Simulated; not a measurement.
# F4Ge: molecular dynamics

The plan is to follow the molecule's vibrations and see whether its bonds hold. The start is relaxed first. Runs: 100 steps of 1 fs under a Langevin thermostat at 3000 K; 100 steps of 2 fs under a Nosé-Hoover thermostat at 50 K; 40 steps of 6 fs at constant energy, with velocities drawn for 700 K. SMILES of the start: [F][Ge]([F])([F])[F].

Program: an electronic-structure code. Level of theory: RKS PBE-D4/def2-SVP. These are calculated values, not measurements.

## 1. The starting structure

Bond lengths: Ge1–F2 1.680 Å, Ge1–F3 1.680 Å, Ge1–F4 1.679 Å, Ge1–F5 1.679 Å. Angles: F2–Ge1–F3 109.4°, F2–Ge1–F4 109.5°, F2–Ge1–F5 109.5°, F3–Ge1–F4 109.5°, F3–Ge1–F5 109.5°, F4–Ge1–F5 109.5°.

Coordinates:

```xyz
5

Ge    0.0000    0.0000    0.0000
F     0.0000    0.0000    1.6800
F     1.5842    0.0000   -0.5594
F    -0.7913    1.3709   -0.5594
F    -0.7913   -1.3709   -0.5594
```

## 2. Relaxing the start

File input.yaml:

```yaml
crystal:
  periodic: [false, false, false]
  atoms:
    - { symbol: Ge, position_ang: [0.0, 0.0, 0.0] }
    - { symbol: F, position_ang: [0.0, 0.0, 1.68] }
    - { symbol: F, position_ang: [1.5842, 0.0, -0.5594] }
    - { symbol: F, position_ang: [-0.7913, 1.3709, -0.5594] }
    - { symbol: F, position_ang: [-0.7913, -1.3709, -0.5594] }
basis:
  gaussian: { orbitals: def2-SVP }
hamiltonian:
  xc: pbe
  dispersion: d4
relax:
  f_tol: 0.02
  max_steps: 40
```

The run is started by

```sh
dft run input.yaml --threads 1 --pin off --max-ram 2048MiB --backend cpu --events-out ev --progress --plain --runs-dir out
```

The log of the run, cut to the lines that bear on the results:

```text
Warning: RAYON_NUM_THREADS=1 ignored (pool sized by the plan → 1); use --threads N
[...]
Functional definition: PBE
[...]
943 factors; their error is unknown
[...]
mean field -67354.83813377 eV, -2475.2446466671 hartree, gradient 4.9e-6 eV, S^2 0.000000; 0 other end points of the search recorded, 0 dependent functions left out
[...]
reference -67354.83816144 eV, -2475.2446476840 hartree; 34, 34 occupied and 54, 54 virtual orbitals, 943 factors
relax step   1: F+E_penalty+E_count = -67354.92451418 eV  Δ(F+E_penalty+E_count) = +0.000e0 eV  max|allowed force component| = 1.452e0 eV/Å  Δτ_max = 0.0000 Å  (24 SCF iters, accepted)
[...]
relax step   3: F+E_penalty+E_count = -67355.03910048 eV  Δ(F+E_penalty+E_count) = -2.310e-2 eV  max|allowed force component| = 4.274e-2 eV/Å  Δτ_max = 0.0174 Å  (24 SCF iters, accepted)
[...]
relax step   4: F+E_penalty+E_count = -67355.03921985 eV  Δ(F+E_penalty+E_count) = -1.194e-4 eV  max|allowed force component| = 1.435e-4 eV/Å  Δτ_max = 0.0014 Å  (19 SCF iters, accepted)
943 factors; their error is unknown
mean field -67354.95396924 eV, -2475.2489035421 hartree, gradient 6.2e-5 eV, S^2 0.000000; 1 other end points of the search recorded, 0 dependent functions left out
[...]
reference -67354.95399674 eV, -2475.2489045526 hartree; 34, 34 occupied and 54, 54 virtual orbitals, 943 factors
Total energy: -67355.03924735 eV, -2475.2520374547 hartree
Atom 0 at     0.000314     0.000000     0.000356 Å, force     0.000118    -0.000000     0.000069 eV/Å
Atom 1 at     0.000126     0.000000     1.720274 Å, force    -0.000047     0.000000    -0.000134 eV/Å
Atom 2 at     1.621941    -0.000000    -0.572742 Å, force    -0.000143    -0.000000     0.000005 eV/Å
Atom 3 at    -0.810390     1.404309    -0.573044 Å, force     0.000036    -0.000095     0.000030 eV/Å
Atom 4 at    -0.810390    -1.404309    -0.573044 Å, force     0.000036     0.000095     0.000030 eV/Å
Dipole moment:    -0.000014     0.000000    -0.000008 e Å
```

Wall time 4.9 s (1 thread of Intel Xeon 6975P-C (Granite Rapids), shared host); peak memory 0.13 GiB.

Step by step:

```
step  energy from step 1 (eV)  largest force component (eV/Å)
   1                   0.0000                          1.4517
   2                  -0.0915                          0.6253
   3                  -0.1146                          0.0427
   4                  -0.1147                          0.0001
```

Step 1 is the start.

After: Bond lengths: Ge1–F2 1.720 Å, Ge1–F3 1.720 Å, Ge1–F4 1.720 Å, Ge1–F5 1.720 Å. Angles: F2–Ge1–F3 109.5°, F2–Ge1–F4 109.5°, F2–Ge1–F5 109.5°, F3–Ge1–F4 109.5°, F3–Ge1–F5 109.5°, F4–Ge1–F5 109.5°.

## 3. Run 1

100 steps of 1 fs under a Langevin thermostat at 3000 K, from the relaxed start.

File input.yaml:

```yaml
crystal:
  periodic: [false, false, false]
  atoms:
    - { symbol: Ge, position_ang: [0.000314, 0.0, 0.000356] }
    - { symbol: F, position_ang: [0.000126, 0.0, 1.720274] }
    - { symbol: F, position_ang: [1.621941, 0.0, -0.572742] }
    - { symbol: F, position_ang: [-0.81039, 1.404309, -0.573044] }
    - { symbol: F, position_ang: [-0.81039, -1.404309, -0.573044] }
basis:
  gaussian: { orbitals: def2-SVP }
hamiltonian:
  xc: pbe
  dispersion: d4
md:
  timestep: 1.0
  n_steps: 100
  ensemble: nvt_langevin
  temperature: 3000.0
  initial_velocities: maxwell_boltzmann
  seed: 350344
  friction: 0.05
```

The run is started by

```sh
dft run input.yaml --threads 1 --pin off --max-ram 2048MiB --backend cpu --events-out ev --progress --plain --runs-dir out
```

The log of the run, cut to the lines that bear on the results:

```text
Warning: RAYON_NUM_THREADS=1 ignored (pool sized by the plan → 1); use --threads N
[...]
[... 1 set-up line as earlier in the session ...]
[...]
943 factors; their error is unknown
[...]
mean field -67354.95396924 eV, -2475.2489035421 hartree, gradient 2.8e-5 eV, S^2 0.000000; 0 other end points of the search recorded, 0 dependent functions left out
[...]
reference -67354.95399674 eV, -2475.2489045526 hartree; 34, 34 occupied and 54, 54 virtual orbitals, 943 factors
md step     0: t =     0.00 fs  T =  2400.0 K  F+E_penalty+E_count = -67355.03921985 eV  E_kin = 1.551120 eV  (24 SCF iters)
[...]
md step    12: t =    12.00 fs  T =  3007.1 K  F+E_penalty+E_count = -67354.62512062 eV  E_kin = 1.943489 eV  (24 SCF iters)
[...]
md step    24: t =    24.00 fs  T =  2488.1 K  F+E_penalty+E_count = -67354.65377486 eV  E_kin = 1.608064 eV  (26 SCF iters)
[...]
md step    36: t =    36.00 fs  T =  1791.2 K  F+E_penalty+E_count = -67354.74218749 eV  E_kin = 1.157624 eV  (25 SCF iters)
[...]
md step    48: t =    48.00 fs  T =  2474.7 K  F+E_penalty+E_count = -67354.71892487 eV  E_kin = 1.599423 eV  (26 SCF iters)
md step    49: t =    49.00 fs  T =  2598.0 K  F+E_penalty+E_count = -67354.68947772 eV  E_kin = 1.679060 eV  (25 SCF iters)
```

## 4. The log goes on: dynamics from the start

The log, continued, cut to the lines that bear on the results:

```text
md step    50: t =    50.00 fs  T =  2166.6 K  F+E_penalty+E_count = -67354.66549170 eV  E_kin = 1.400262 eV  (26 SCF iters)
[...]
md step    62: t =    62.00 fs  T =  2013.2 K  F+E_penalty+E_count = -67354.59488303 eV  E_kin = 1.301121 eV  (27 SCF iters)
[...]
md step    74: t =    74.00 fs  T =  2648.0 K  F+E_penalty+E_count = -67354.04414526 eV  E_kin = 1.711433 eV  (24 SCF iters)
[...]
md step    86: t =    86.00 fs  T =  1643.8 K  F+E_penalty+E_count = -67353.55542350 eV  E_kin = 1.062361 eV  (27 SCF iters)
[...]
md step    98: t =    98.00 fs  T =  4325.4 K  F+E_penalty+E_count = -67354.34648545 eV  E_kin = 2.795482 eV  (27 SCF iters)
[...]
md step    99: t =    99.00 fs  T =  4804.7 K  F+E_penalty+E_count = -67354.39128444 eV  E_kin = 3.105284 eV  (27 SCF iters)
[...]
md step   100: t =   100.00 fs  T =  4458.8 K  F+E_penalty+E_count = -67354.42036909 eV  E_kin = 2.881693 eV  (27 SCF iters)
Total energy: -67354.42039559 eV, -2475.2292950721 hartree
Atom 0 at    -0.036864     0.014669     0.266980 Å, force     2.487174     2.784980     0.507687 eV/Å
Atom 1 at     0.615171     0.464657     1.957758 Å, force    -1.492062    -0.943430    -2.573519 eV/Å
Atom 2 at     1.486431    -0.077614    -0.668064 Å, force    -1.430107     0.263384     0.794759 eV/Å
Atom 3 at    -1.035607     1.393311    -0.346869 Å, force     1.029658    -1.804919     0.876271 eV/Å
Atom 4 at    -0.704058    -1.513569    -0.088910 Å, force    -0.594663    -0.300016     0.394803 eV/Å
Dipole moment:    -0.221541    -0.109145     0.069141 e Å
```

Wall time 1.7 min (1 thread of Intel Xeon 6975P-C (Granite Rapids), shared host); peak memory 0.13 GiB.

## 5. What the atoms did

One step in 8; energies are changes from step 0:

| time (fs) | T (K) | potential energy change (meV/atom) |
| --- | --- | --- |
| 0.0 | 2400 | 0.0 |
| 8.0 | 3243 | 65.4 |
| 16.0 | 4182 | 88.8 |
| 24.0 | 2488 | 77.1 |
| 32.0 | 2092 | 65.7 |
| 40.0 | 1133 | 65.7 |
| 48.0 | 2475 | 64.1 |
| 56.0 | 2688 | 80.2 |
| 64.0 | 1893 | 97.2 |
| 72.0 | 2735 | 179.5 |
| 80.0 | 2093 | 295.2 |
| 88.0 | 2207 | 286.7 |
| 96.0 | 4741 | 166.9 |
| 100.0 | 4459 | 123.8 |

time (fs), T (K) and a bar:
```
      0.0       2400 ##########
      4.0       2393 #########
      9.0       3047 ###############
     13.0       3869 ######################
     17.0       3832 ######################
     22.0       3280 #################
     26.0       2430 ##########
     30.0       2269 ########
     35.0       1666 ###
     39.0       1893 #####
     43.0       2461 ##########
     48.0       2475 ##########
     52.0       2660 ############
     57.0       2617 ###########
     61.0       1890 #####
     65.0       2772 #############
     70.0       1895 #####
     74.0       2648 ############
     78.0       3117 ################
     83.0       1312 
     87.0       1671 ###
     91.0       3447 ###################
     96.0       4741 ##############################
    100.0       4459 ############################
```

## 6. Snapshots as a file

Positions (Å) and forces (eV/Å):

```xyz
5
time_fs=12.0 T=3007 dE=0.4141
Ge   -0.010    0.030   -0.017    2.305   -1.704   -1.028
F     0.180    0.289    1.682   -0.380   -0.255   -0.196
F     1.753   -0.193   -0.542   -2.746    0.495    0.528
F    -0.801    1.443   -0.623    0.136   -0.412   -0.080
F    -0.803   -1.496   -0.560    0.685    1.878    0.775
5
time_fs=25.0 T=2462 dE=0.4105
Ge    0.056    0.109    0.052    0.240    0.511   -3.431
F     0.307    0.666    1.581    0.289    0.324    2.933
F     1.665   -0.236   -0.566   -0.829    0.469    0.154
F    -0.847    1.515   -0.552    0.699   -1.276   -0.033
F    -0.741   -1.342   -0.404   -0.401   -0.028    0.376
5
time_fs=38.0 T=2332 dE=0.3068
Ge    0.092    0.162    0.095   -0.451    2.143   -0.582
F     0.389    0.771    1.697    0.115   -0.748   -0.320
F     1.563   -0.182   -0.763   -0.266    0.423    0.387
F    -0.958    1.480   -0.477    1.066   -0.956    0.130
F    -0.834   -1.206   -0.290   -0.465   -0.863    0.385
5
time_fs=50.0 T=2167 dE=0.3737
Ge    0.083    0.138    0.143   -1.435    0.394    1.568
F     0.625    0.703    1.783   -0.724   -1.023   -2.046
F     1.413   -0.148   -0.853    1.130    0.081   -0.501
F    -1.027    1.328   -0.449    0.452    0.188    0.160
F    -0.903   -1.279   -0.169    0.576    0.361    0.819
5
time_fs=62.0 T=2013 dE=0.4443
Ge    0.053    0.154    0.210   -2.407    0.085    1.209
F     0.804    0.643    1.705   -0.727   -0.308   -0.425
F     1.252    0.004   -0.885    3.092   -0.281   -2.258
F    -1.034    1.255   -0.555   -0.081    0.409    0.609
F    -0.811   -1.337    0.001    0.123    0.095    0.865
5
time_fs=75.0 T=2453 dE=1.0082
Ge   -0.002    0.213    0.282    3.028   -3.789   -3.487
F     0.723    0.531    1.683    1.141    1.153    4.530
F     1.418    0.065   -0.720    0.038    0.373    0.020
F    -0.952    1.195   -0.565   -3.196    3.382   -1.726
F    -0.581   -1.350   -0.013   -1.011   -1.119    0.663
5
time_fs=88.0 T=2207 dE=1.4337
Ge   -0.051    0.146    0.313    4.526    0.736   -5.482
F     0.735    0.466    1.736   -0.023    0.507    2.578
F     1.699    0.081   -0.671   -3.477    0.280    1.626
F    -0.989    1.326   -0.561    0.007   -0.343    0.918
F    -0.567   -1.397   -0.113   -1.033   -1.179    0.361
5
time_fs=100.0 T=4459 dE=0.6189
Ge   -0.037    0.015    0.267    2.487    2.785    0.508
F     0.615    0.465    1.958   -1.492   -0.943   -2.574
F     1.486   -0.078   -0.668   -1.430    0.263    0.795
F    -1.036    1.393   -0.347    1.030   -1.805    0.876
F    -0.704   -1.514   -0.089   -0.595   -0.300    0.395
```

Reading of run 1. Against a set 3000 K the second half averages 2646 K with a spread of 902 K. No bond forms or breaks.

## 7. Run 2

100 steps of 2 fs under a Nosé-Hoover thermostat at 50 K, from the relaxed start.

input.yaml, as its differences from that of step 3:

```diff
@@ -14,8 +14,8 @@
 md:
-  timestep: 1.0
+  timestep: 2.0
   n_steps: 100
-  ensemble: nvt_langevin
-  temperature: 3000.0
+  ensemble: nvt_nose_hoover
+  temperature: 50.0
   initial_velocities: maxwell_boltzmann
-  seed: 350344
-  friction: 0.05
+  seed: 145603
+  nose_hoover: { tau: 100.0, chain_length: 3 }
```

The run is started by

```sh
dft run input.yaml --threads 1 --pin off --max-ram 2048MiB --backend cpu --events-out ev --progress --plain --runs-dir out
```

The log of the run, cut to the lines that bear on the results:

```text
Warning: RAYON_NUM_THREADS=1 ignored (pool sized by the plan → 1); use --threads N
[...]
[... 1 set-up line as earlier in the session ...]
[...]
943 factors; their error is unknown
[...]
mean field -67354.95396924 eV, -2475.2489035421 hartree, gradient 2.8e-5 eV, S^2 0.000000; 0 other end points of the search recorded, 0 dependent functions left out
[...]
reference -67354.95399674 eV, -2475.2489045526 hartree; 34, 34 occupied and 54, 54 virtual orbitals, 943 factors
md step     0: t =     0.00 fs  T =    50.0 K  F+E_penalty+E_count = -67355.03921985 eV  E_kin = 0.019389 eV  conserved = -67355.01983085 eV  (24 SCF iters)
[...]
md step    12: t =    24.00 fs  T =    27.1 K  F+E_penalty+E_count = -67355.03011855 eV  E_kin = 0.010504 eV  conserved = -67355.01980322 eV  (25 SCF iters)
[...]
md step    24: t =    48.00 fs  T =    29.0 K  F+E_penalty+E_count = -67355.03022241 eV  E_kin = 0.011264 eV  conserved = -67355.01975510 eV  (25 SCF iters)
[...]
md step    36: t =    72.00 fs  T =    42.5 K  F+E_penalty+E_count = -67355.03303171 eV  E_kin = 0.016463 eV  conserved = -67355.01972780 eV  (25 SCF iters)
[...]
md step    48: t =    96.00 fs  T =    10.3 K  F+E_penalty+E_count = -67355.01813470 eV  E_kin = 0.004004 eV  conserved = -67355.01963114 eV  (26 SCF iters)
md step    49: t =    98.00 fs  T =     8.9 K  F+E_penalty+E_count = -67355.01750062 eV  E_kin = 0.003455 eV  conserved = -67355.01962620 eV  (26 SCF iters)
```

## 8. More of the same log: dynamics from the start

Output, continued, cut to the lines that bear on the results:

```text
md step    50: t =   100.00 fs  T =    10.4 K  F+E_penalty+E_count = -67355.01801544 eV  E_kin = 0.004038 eV  conserved = -67355.01964073 eV  (26 SCF iters)
[...]
md step    62: t =   124.00 fs  T =    50.4 K  F+E_penalty+E_count = -67355.03015800 eV  E_kin = 0.019546 eV  conserved = -67355.01967919 eV  (25 SCF iters)
[...]
md step    74: t =   148.00 fs  T =    56.6 K  F+E_penalty+E_count = -67355.02616485 eV  E_kin = 0.021933 eV  conserved = -67355.01973341 eV  (25 SCF iters)
[...]
md step    86: t =   172.00 fs  T =    48.5 K  F+E_penalty+E_count = -67355.02031108 eV  E_kin = 0.018807 eV  conserved = -67355.01977624 eV  (25 SCF iters)
[...]
md step    98: t =   196.00 fs  T =   105.9 K  F+E_penalty+E_count = -67355.03872009 eV  E_kin = 0.041048 eV  conserved = -67355.01982645 eV  (24 SCF iters)
[...]
md step    99: t =   198.00 fs  T =   100.7 K  F+E_penalty+E_count = -67355.03628176 eV  E_kin = 0.039032 eV  conserved = -67355.01977378 eV  (25 SCF iters)
[...]
md step   100: t =   200.00 fs  T =    88.7 K  F+E_penalty+E_count = -67355.03125414 eV  E_kin = 0.034396 eV  conserved = -67355.01967907 eV  (24 SCF iters)
Total energy: -67355.03128160 eV, -2475.2517447187 hartree
Atom 0 at     0.002028     0.002349    -0.001157 Å, force    -0.568920    -0.132794     0.314812 eV/Å
Atom 1 at     0.010831    -0.004781     1.732059 Å, force    -0.030890     0.020795    -0.400992 eV/Å
Atom 2 at     1.615162    -0.001003    -0.564061 Å, force     0.326793     0.009871    -0.132270 eV/Å
Atom 3 at    -0.816094     1.407923    -0.583111 Å, force     0.113370    -0.183453     0.098643 eV/Å
Atom 4 at    -0.815162    -1.411120    -0.577660 Å, force     0.159648     0.285582     0.119807 eV/Å
Dipole moment:     0.011110     0.008845    -0.008055 e Å
```

It took 1.7 min on 1 thread of Intel Xeon 6975P-C (Granite Rapids), shared host; peak memory 0.13 GiB.

## 9. Frames and traces

One step in 4; energies are changes from step 0:

| time (fs) | T (K) | potential energy change (meV/atom) | conserved energy change (meV/atom) |
| --- | --- | --- | --- |
| 0.0 | 50 | 0.0 | 0.00 |
| 8.0 | 28 | 1.7 | 0.03 |
| 16.0 | 22 | 2.2 | 0.03 |
| 24.0 | 27 | 1.8 | 0.01 |
| 32.0 | 3 | 3.7 | 0.04 |
| 40.0 | 17 | 2.7 | 0.02 |
| 48.0 | 29 | 1.8 | 0.02 |
| 56.0 | 26 | 2.1 | 0.03 |
| 64.0 | 46 | 0.7 | 0.01 |
| 72.0 | 42 | 1.2 | 0.02 |
| 80.0 | 31 | 2.3 | 0.03 |
| 88.0 | 31 | 2.5 | 0.01 |
| 96.0 | 10 | 4.2 | 0.04 |
| 104.0 | 20 | 3.6 | 0.03 |
| 112.0 | 31 | 2.9 | 0.02 |
| 120.0 | 33 | 3.0 | 0.05 |
| 128.0 | 69 | 0.6 | 0.01 |
| 136.0 | 57 | 2.1 | 0.04 |
| 144.0 | 47 | 3.2 | 0.04 |
| 152.0 | 55 | 2.9 | 0.01 |
| 160.0 | 10 | 6.7 | 0.07 |
| 168.0 | 24 | 5.6 | 0.04 |
| 176.0 | 53 | 3.6 | 0.02 |
| 184.0 | 34 | 5.3 | 0.08 |
| 192.0 | 91 | 1.1 | 0.02 |
| 200.0 | 89 | 1.6 | 0.03 |

time (fs), T (K) and a bar:
```
      0.0         50 ################
      8.0         28 #########
     18.0         25 ########
     26.0         22 #######
     34.0          2 
     44.0         28 #########
     52.0         25 ########
     60.0         36 ###########
     70.0         47 ###############
     78.0         31 ##########
     86.0         33 ###########
     96.0         10 ###
    104.0         20 ######
    114.0         29 #########
    122.0         41 #############
    130.0         73 ########################
    140.0         44 ##############
    148.0         57 ##################
    156.0         34 ###########
    166.0         12 ###
    174.0         54 ##################
    182.0         34 ###########
    192.0         91 ##############################
    200.0         89 #############################
```

## 10. Positions and forces

Extended XYZ, with forces in eV/Å:

```xyz
5
time_fs=24.0 T=27 dE=0.0091
Ge    0.013   -0.011   -0.003   -0.352    0.145    0.134
F    -0.018    0.020    1.720    0.090   -0.093   -0.087
F     1.632    0.022   -0.574    0.044   -0.092   -0.014
F    -0.817    1.391   -0.558    0.042    0.024   -0.062
F    -0.843   -1.393   -0.574    0.175    0.016    0.029
5
time_fs=50.0 T=27 dE=0.0099
Ge    0.005   -0.009    0.000    0.392    0.240   -0.250
F    -0.011    0.015    1.714    0.055   -0.067    0.208
F     1.643    0.018   -0.576   -0.464   -0.082    0.158
F    -0.815    1.391   -0.563   -0.007    0.085   -0.066
F    -0.835   -1.390   -0.573    0.024   -0.177   -0.050
5
time_fs=76.0 T=33 dE=0.0104
Ge   -0.002    0.006   -0.001   -0.610   -0.209    0.348
F     0.015   -0.013    1.727   -0.059    0.056   -0.226
F     1.603   -0.010   -0.561    0.632    0.043   -0.237
F    -0.810    1.409   -0.586    0.015   -0.053    0.059
F    -0.800   -1.412   -0.575    0.022    0.163    0.057
5
time_fs=100.0 T=10 dE=0.0212
Ge   -0.018    0.013    0.006    0.916   -0.133   -0.416
F     0.025   -0.026    1.718   -0.115    0.110    0.219
F     1.623   -0.026   -0.572   -0.509    0.130    0.171
F    -0.804    1.419   -0.594   -0.050   -0.025    0.081
F    -0.772   -1.415   -0.571   -0.242   -0.082   -0.055
5
time_fs=124.0 T=50 dE=0.0091
Ge   -0.001    0.006   -0.001   -0.588   -0.162    0.329
F     0.004   -0.009    1.727   -0.027    0.045   -0.239
F     1.602   -0.011   -0.572    0.581    0.043   -0.195
F    -0.806    1.415   -0.579    0.024   -0.097    0.054
F    -0.794   -1.417   -0.572    0.009    0.171    0.050
5
time_fs=150.0 T=58 dE=0.0129
Ge    0.011   -0.012   -0.002    0.054    0.216   -0.077
F    -0.031    0.025    1.718    0.124   -0.111    0.011
F     1.639    0.022   -0.590   -0.341   -0.106    0.154
F    -0.811    1.396   -0.549    0.023    0.020   -0.091
F    -0.838   -1.397   -0.571    0.139   -0.019    0.004
5
time_fs=176.0 T=53 dE=0.0179
Ge    0.013   -0.015   -0.002    0.061    0.297   -0.106
F    -0.029    0.029    1.709    0.126   -0.124    0.278
F     1.637    0.028   -0.583   -0.161   -0.126    0.078
F    -0.812    1.385   -0.547   -0.067    0.211   -0.168
F    -0.844   -1.385   -0.570    0.041   -0.258   -0.082
5
time_fs=200.0 T=89 dE=0.0080
Ge    0.002    0.002   -0.001   -0.569   -0.133    0.315
F     0.011   -0.005    1.732   -0.031    0.021   -0.401
F     1.615   -0.001   -0.564    0.327    0.010   -0.132
F    -0.816    1.408   -0.583    0.113   -0.183    0.099
F    -0.815   -1.411   -0.578    0.160    0.286    0.120
```

On run 2: Against a set 50 K the second half averages 46 K with a spread of 24 K. The conserved energy strays from its start by at most 0.08 meV/atom, 2.8 % of the mean kinetic energy, fair for a step of 2 fs. The bonding pattern survives the run.

[end of part 1 of 2]
